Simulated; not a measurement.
**Cf²¹⁺ in [Kr] 4d10 4f14 5s2 5p5 5d10: an all-electron calculation**

Aim: the levels, the sizes of the orbitals and the parts of the energy of the californium ion Cf21+.

The numbers are computed with a radial shooting solver on a logarithmic mesh, Libxc functionals (scalar-relativistic Kohn-Sham, exchange-only LDA, spin-polarised, spherical densities, finite nucleus; open shells are filled with parallel spins first), except any that are marked as measured or tabulated.

## 1. Starting point

| Item | Value |
| --- | --- |
| element | californium (Z = 98) |
| charge | +21 |
| electrons | 77 |
| configuration | [Kr] 4d10 4f14 5s2 5p5 5d10 |
| nuclear rms radius | 5.8435 fm |

Outer shells as boxes (Hund's rule):

Cf²¹⁺
```
[Kr] core
4d [↑↓][↑↓][↑↓][↑↓][↑↓]
4f [↑↓][↑↓][↑↓][↑↓][↑↓][↑↓][↑↓]
5s [↑↓]
5p [↑↓][↑↓][↑ ]
5d [↑↓][↑↓][↑↓][↑↓][↑↓]
```

In the logs a row gives level, spin channel, occupation and eigenvalue; Etot, Ekin, Encl (electron-nucleus), Eh (Hartree) and Exc are energies, all in hartree; err is the last residual, it the number of iterations.

## 2. The calculation

Settings of this run:

```text
Z 98
configuration [Kr] 4d10 4f14 5s2 5p5 5d10 6s0 6p0
relativity scalar-relativistic
functional lda,
spin polarised
nucleus finite rms 5.8435 fm
c 137.035999084
```

Log:

```text
1s      1   1.0000       -4993.00946026
2s      1   1.0000        -971.17528243
2p      1   3.0000        -791.59489537
3s      1   1.0000        -263.10082400
3p      1   3.0000        -213.96156126
3d      1   5.0000        -175.28128141
4s      1   1.0000         -81.99344387
4p      1   3.0000         -65.92762973
4d      1   5.0000         -51.18847119
4f      1   7.0000         -36.13879840
5s      1   1.0000         -31.28361612
5p      1   3.0000         -25.90062499
5d      1   5.0000         -20.54037223
6s      1   0.0000         -15.84213594
6p      1   0.0000         -13.73308566
1s      2   1.0000       -4992.99598625
2s      2   1.0000        -971.16707985
2p      2   3.0000        -791.58412762
3s      2   1.0000        -263.09184579
3p      2   3.0000        -213.95197001
3d      2   5.0000        -175.27209261
4s      2   1.0000         -81.97945567
4p      2   3.0000         -65.91251119
4d      2   5.0000         -51.17192657
4f      2   7.0000         -36.12200852
5s      2   1.0000         -31.23154305
5p      2   2.0000         -25.84809243
5d      2   5.0000         -20.49186404
6s      2   0.0000         -15.82209336
6p      2   0.0000         -13.71709373
Etot -32736.999166586527
Ekin 39594.93944863386
Encl -82530.42546604144
Eh 10684.084767526345
Exc -485.5979167052843
err 3.7383492335725266e-10
it 15
```

## 3. Shells

Radial moments (bohr):

```csv
level,occupation,energy (eV),<r>,outermost maximum (interpolated),90 % within,nodes
1s up,1,-135867,0.01241,0.00722,0.0231,0
1s down,1,-135866,0.01241,0.00722,0.0231,0
2s up,1,-26427,0.05202,0.0437,0.0815,1
2s down,1,-26427,0.05202,0.0437,0.0815,1
2p up,3,-21540,0.04936,0.0381,0.0809,0
2p down,3,-21540,0.04937,0.0381,0.0809,0
3s up,1,-7159.3,0.1344,0.124,0.198,2
3s down,1,-7159.1,0.1344,0.124,0.198,2
3p up,3,-5822.2,0.1401,0.129,0.210,1
3p down,3,-5821.9,0.1401,0.129,0.210,1
3d up,5,-4769.6,0.1278,0.105,0.198,0
3d down,5,-4769.4,0.1278,0.105,0.198,0
4s up,1,-2231.2,0.2886,0.276,0.412,3
4s down,1,-2230.8,0.2886,0.276,0.412,3
4p up,3,-1794.0,0.3133,0.297,0.452,2
4p down,3,-1793.6,0.3133,0.297,0.452,2
4d up,5,-1392.9,0.3234,0.300,0.477,1
4d down,5,-1392.5,0.3233,0.300,0.477,1
4f up,7,-983.39,0.3129,0.256,0.480,0
4f down,7,-982.93,0.3127,0.256,0.480,0
5s up,1,-851.27,0.5761,0.558,0.808,4
5s down,1,-849.85,0.5761,0.557,0.808,4
5p up,3,-704.79,0.6405,0.618,0.902,3
5p down,2,-703.36,0.6407,0.618,0.902,3
5d up,5,-558.93,0.7091,0.677,1.01,2
5d down,5,-557.61,0.7097,0.677,1.01,2
6s up,0,-431.09,1.040,1.04,1.43,5
6s down,0,-430.54,1.041,1.04,1.43,5
6p up,0,-373.70,1.149,1.16,1.59,4
6p down,0,-373.26,1.151,1.16,1.59,4
```

The radial density on a logarithmic grid:

```csv
r (bohr),4πr²ρ (e/bohr)
0.000513,13.21
0.000778,22.64
0.00118,37.59
0.00179,59.70
0.00271,88.88
0.00411,120.3
0.00623,142.0
0.00944,141.0
0.0143,126.6
0.0217,141.6
0.0329,189.4
0.0494,181.3
0.0749,159.2
0.114,189.7
0.172,125.0
0.261,140.6
0.396,75.27
0.600,42.88
0.909,15.42
1.38,0.6028
```

Radial Coulomb (F) and exchange (G) integrals, eV:

```csv
integral,shells,value
F0,"5d, 5d",34.391
F2,"5d, 5d",18.309
F4,"5d, 5d",12.632
F0,"5d, 5p",36.047
F2,"5d, 5p",19.068
G1,"5d, 5p",23.969
G3,"5d, 5p",15.253
F0,"5d, 5s",37.550
G2,"5d, 5s",17.081
F0,"5d, 6s",26.772
```

X-ray form factor f at sin θ/λ (1/Å): 0.05: 76.77, 0.15: 74.95, 0.25: 71.56, 0.4: 64.52, 0.6: 54.12, 1: 38.22, 1.5: 26.88.

## 4. Results

| quantity | value |
| --- | --- |
| total energy | -32736.9992 hartree |
| exchange-correlation share of it | 1.48 % |
| −T/E | 1.2095 |
| highest occupied level | 5d down, -557.61 eV |
| most extended occupied level | 5d down, <r> = 0.710 bohr |
| radius at density 0.001 e/bohr³ | 1.71 bohr |
| maxima of the radial density | 4 |

5 principal shells are occupied and 4 maxima appear in the radial density; where shells overlap, one shows as a shoulder or not at all. −T/E is 1.209: with relativity the kinetic term as defined here no longer equals −E. This is not the tabulated ground configuration, so its levels and sizes aren't those of the ground state, and no measured value stands beside it.

Timing: the run behind this took 0.39 s of wall time on one thread (processor not recorded).
